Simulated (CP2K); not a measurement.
# C2H7BO (SMILES CCBO): BLYP-D3(BJ)/DZVP-MOLOPT-SR-GTH (core potential)

Aim: the energy change on altering one bond length of C2H7BO at BLYP-D3(BJ)/DZVP-MOLOPT-SR-GTH (core potential), from 2 runs. 

The results are computed with CP2K 2026.2.

1 further run of the same task is left out (set aside as unsound or not needed).

**1. The molecule**

C2H7BO has 11 atoms, charge 0, and is taken as a singlet. As SMILES, `CCBO`. Geometry: relaxed at PBE0-D4/def2-TZVP. This is one conformer, not always the lowest.

Bond lengths: C1–C2 1.528 Å, C2–B3 1.569 Å, B3–O4 1.355 Å, C1–H5 1.093 Å, C1–H6 1.092 Å, C1–H7 1.093 Å, C2–H8 1.098 Å, C2–H9 1.101 Å, B3–H10 1.202 Å, O4–H11 0.962 Å. Some angles: C1–C2–B3 114.3°, C2–B3–O4 123.5°, C1–C2–H8 110.4°, C1–C2–H9 108.7°, B3–C2–H8 111.8°, B3–C2–H9 105.8°, C2–C1–H5 111.4°, C2–C1–H6 111.9°, C2–C1–H7 111.0°, C2–B3–H10 121.4°.

**2. The energy at BLYP-D3(BJ)/DZVP-MOLOPT-SR-GTH (core potential)**

Input file mol.inp:

```
&force_eval
  method QS
  &dft
    basis_set_file_name BASIS_MOLOPT
    potential_file_name GTH_POTENTIALS
    charge 0
    multiplicity 1
    &qs
      method GPW
      eps_default 1.0E-10
    &end
    &mgrid
      cutoff 400
      rel_cutoff 50
      ngrids 4
    &end
    &poisson
      periodic NONE
      poisson_solver MULTIPOLE
    &end
    &scf
      scf_guess ATOMIC
      eps_scf 1.0E-06
      max_scf 40
      &ot ON
        minimizer CG
        preconditioner FULL_ALL
      &end
      &outer_scf
        eps_scf 1.0E-06
        max_scf 8
      &end
    &end
    &xc
      &xc_functional BLYP
      &end
      &vdw_potential
        potential_type PAIR_POTENTIAL
        &pair_potential
          type DFTD3(BJ)
          parameter_file_name dftd3.dat
          reference_functional BLYP
          r_cutoff 15
        &end
      &end
    &end
    &print
      &moments
        periodic F
        reference COM
        max_moment 1
      &end
      &mo_cubes
        nlumo 1
        nhomo -1
        write_cube F
      &end
      &hirshfeld OFF
      &end
    &end
  &end
  &subsys
    &cell
      abc [angstrom] 9.9 11.5 9.5
      periodic NONE
    &end
    &coord
      C     -0.556200     1.314000     0.194100
      C     -0.148100    -0.126400     0.498700
      B      0.844200    -0.749700    -0.545000
      O      0.775200    -2.034600    -0.968200
      H     -1.123600     1.378600    -0.737900
      H     -1.178100     1.737200     0.986300
      H      0.322300     1.954000     0.082400
      H     -1.037300    -0.754700     0.640300
      H      0.380300    -0.147700     1.464300
      H      1.748300    -0.108300    -1.010000
      H      0.038500    -2.519500    -0.584400
    &end
    &topology
      &center_coordinates
      &end
    &end
    &kind C
      basis_set DZVP-MOLOPT-SR-GTH-q4
      potential GTH-BLYP-q4
    &end
    &kind B
      basis_set DZVP-MOLOPT-SR-GTH-q3
      potential GTH-BLYP-q3
    &end
    &kind O
      basis_set DZVP-MOLOPT-SR-GTH-q6
      potential GTH-BLYP-q6
    &end
    &kind H
      basis_set DZVP-MOLOPT-SR-GTH-q1
      potential GTH-BLYP-q1
    &end
  &end
&end
&global
  project mol
  run_type ENERGY
  print_level MEDIUM
&end
```

The run is started by

```console
$ OMP_NUM_THREADS=1 cp2k.psmp -i mol.inp -o mol.out
```

Output:

```text
CP2K| version string:                                       CP2K version 2026.2
[...]
 GLOBAL| Method name                                                        CP2K
[...]
 GLOBAL| Run type                                                         ENERGY
[...]
 DFT| Spin restricted Kohn-Sham (RKS) calculation                            RKS
 DFT| Multiplicity                                                             1
[...]
 DFT| Charge                                                                   0
[...]
 FUNCTIONAL| BECKE88:
 FUNCTIONAL| LYP:
[...]
 QS| Method:                                                                 GPW
[...]
 QS| Density cutoff [a.u.]:                                                200.0
[...]
 QS| Relative density cutoff [a.u.]:                                        25.0
[...]
                             - Atoms:                                         11
[...]
                             - Spherical basis functions:                     87
[...]
 Number of electrons:                                                         24
[...]
     1 OT CG       0.15E+00    0.9     0.16504710       -32.7478088245 -3.27E+01
[...]
    18 OT CG       0.10E+00    1.0     0.00000051       -34.3628384952 -8.08E-11
  *** SCF run converged in    18 steps ***
[...]
  Overlap energy of the core charge distribution:               0.00000437650938
  Self energy of the core charge distribution:                -84.28181131860872
  Core Hamiltonian energy:                                     26.05640016687234
  Hartree energy:                                              34.42710084794249
  Exchange-correlation energy:                                -10.55148200104207
  Dispersion energy:                                           -0.01305056684586
  Total energy:                                               -34.36283849517245
[...]
                     Mulliken Population Analysis
 #  Atom  Element  Kind  Atomic population                           Net charge
       1     C        1          4.253630                             -0.253630
       2     C        1          4.210544                             -0.210544
       3     B        2          2.849846                              0.150154
       4     O        3          6.208620                             -0.208620
       5     H        4          0.933937                              0.066063
       6     H        4          0.932174                              0.067826
       7     H        4          0.931742                              0.068258
       8     H        4          0.940179                              0.059821
       9     H        4          0.929276                              0.070724
      10     H        4          0.946279                              0.053721
      11     H        4          0.863772                              0.136228
 # Total charge                             24.000000                  0.000000
[...]
  Dipole moment [Debye]
    X= -0.1354297E+01 Y= -0.2422273E+00 Z=  0.1027205E+01  Total=      1.7169576
[...]
 HOMO - LUMO gap [eV] :    6.211015
 ENERGY| Total FORCE_EVAL ( QS ) energy [hartree]            -34.362838495172447
[...]
```

Run time: 28 s. Hardware: 1 thread of Arm Neoverse V2, shared host; peak memory 0.87 GiB.

**3. The distorted shape**

Input file mol.inp:

```
&global
 project_name mol
 run_type ENERGY
 print_level MEDIUM
&end global

&force_eval
 method QUICKSTEP
 &dft
  basis_set_file_name BASIS_MOLOPT
  potential_file_name GTH_POTENTIALS
  charge 0
  multiplicity 1
  &qs
   method GPW
   eps_default 1.0E-10
  &end qs
  &mgrid
   cutoff 400
   rel_cutoff 50
   ngrids 4
  &end mgrid
  &poisson
   periodic NONE
   poisson_solver MULTIPOLE
  &end poisson
  &scf
   scf_guess ATOMIC
   eps_scf 1.0E-06
   max_scf 40
   &ot ON
    minimizer DIIS
    preconditioner FULL_ALL
   &end ot
   &outer_scf
    eps_scf 1.0E-06
    max_scf 5
   &end outer_scf
  &end scf
  &xc
   &xc_functional BLYP
   &end xc_functional
   &vdw_potential
    potential_type PAIR_POTENTIAL
    &pair_potential
     type DFTD3(BJ)
     parameter_file_name dftd3.dat
     reference_functional BLYP
     r_cutoff 15
    &end pair_potential
   &end vdw_potential
  &end xc
  &print
   &moments
    periodic F
    reference COM
    max_moment 1
   &end moments
   &mo_cubes
    nlumo 1
    nhomo -1
    write_cube F
   &end mo_cubes
   &hirshfeld OFF
   &end hirshfeld
  &end print
 &end dft
 &subsys
  &cell
   abc [angstrom] 9.9 11.7 9.5
   periodic NONE
  &end cell
  &coord
   SCALED T
   C    0.41502020   0.62826970   0.49652105
   C    0.45624242   0.50515859   0.52858421
   B    0.55647475   0.45188509   0.41872105
   O    0.54950505   0.34206457   0.37417368
   H    0.35770707   0.63379107   0.39841579
   H    0.35220202   0.66444064   0.57991053
   H    0.53037727   0.69937987   0.48123600
   H    0.36642424   0.45145774   0.54348947
   H    0.50961616   0.50333808   0.63022632
   H    0.64779798   0.50670560   0.36977368
   H    0.47509091   0.30062013   0.41457368
  &end coord
  &kind C
   basis_set DZVP-MOLOPT-SR-GTH-q4
   potential GTH-BLYP-q4
  &end kind
  &kind B
   basis_set DZVP-MOLOPT-SR-GTH-q3
   potential GTH-BLYP-q3
  &end kind
  &kind O
   basis_set DZVP-MOLOPT-SR-GTH-q6
   potential GTH-BLYP-q6
  &end kind
  &kind H
   basis_set DZVP-MOLOPT-SR-GTH-q1
   potential GTH-BLYP-q1
  &end kind
 &end subsys
&end force_eval
```

The run is started by

```console
$ OMP_NUM_THREADS=1 cp2k.psmp -i mol.inp > mol.out 2>&1
```

Output (excerpt; [...] marks lines left out):

```text
CP2K| version string:                                       CP2K version 2026.2
[...]
 GLOBAL| Method name                                                        CP2K
[...]
 GLOBAL| Run type                                                         ENERGY
[...]
 DFT| Spin restricted Kohn-Sham (RKS) calculation                            RKS
 DFT| Multiplicity                                                             1
[...]
 DFT| Charge                                                                   0
[...]
 FUNCTIONAL| BECKE88:
 FUNCTIONAL| LYP:
[...]
 QS| Method:                                                                 GPW
[...]
 QS| Density cutoff [a.u.]:                                                200.0
[...]
 QS| Relative density cutoff [a.u.]:                                        25.0
[...]
                             - Atoms:                                         11
[...]
                             - Spherical basis functions:                     87
[...]
 Number of electrons:                                                         24
[...]
     1 OT DIIS     0.15E+00    1.0     0.16422987       -32.6389651757 -3.26E+01
[...]
    19 OT DIIS     0.15E+00    1.0     0.00000043       -34.3274259054 -4.96E-11
  *** SCF run converged in    19 steps ***
[...]
  Overlap energy of the core charge distribution:               0.00000409223743
  Self energy of the core charge distribution:                -84.28181131860872
  Core Hamiltonian energy:                                     25.84874504172475
  Hartree energy:                                              34.59321697014825
  Exchange-correlation energy:                                -10.47403733931225
  Dispersion energy:                                           -0.01354335163718
  Total energy:                                               -34.32742590544772
[...]
                     Mulliken Population Analysis
 #  Atom  Element  Kind  Atomic population                           Net charge
       1     C        1          4.291364                             -0.291364
       2     C        1          4.224344                             -0.224344
       3     B        2          2.863316                              0.136684
[...]
  Dipole moment [Debye]
    X= -0.1390711E+01 Y= -0.3394900E+00 Z=  0.1046012E+01  Total=      1.7729842
[...]
 HOMO - LUMO gap [eV] :    6.214359
 ENERGY| Total FORCE_EVAL ( QS ) energy [hartree]            -34.327425905447718
[...]
```

Run time: 21 s. Hardware: 1 thread of Arm Neoverse V2, shared host; peak memory 0.87 GiB.

**4. Results**

At BLYP-D3(BJ)/DZVP-MOLOPT-SR-GTH (core potential):

```
                                                         quantity          value
                                        first shape: total energy   -34.36284 Eh
                                       first shape: dipole moment         1.72 D
                                         first shape: HOMO energy       -6.70 eV
                                         first shape: LUMO energy       -0.49 eV
                                       first shape: HOMO–LUMO gap        6.21 eV
                                   first shape: dispersion energy  -34.26 kJ/mol
                                    distorted shape: total energy   -34.32743 Eh
                                   distorted shape: dipole moment         1.77 D
                                     distorted shape: HOMO energy       -6.71 eV
                                     distorted shape: LUMO energy       -0.50 eV
                                   distorted shape: HOMO–LUMO gap        6.21 eV
                               distorted shape: dispersion energy  -35.56 kJ/mol
energy change with the C1–H7 bond stretched from 1.093 to 1.420 Å       0.964 eV
```

What this shows: With the C1–H7 bond stretched from 1.093 to 1.420 Å the energy rises by 0.96 eV (93.0 kJ/mol). The first shape isn't relaxed at this level, so the change isn't measured from a minimum.
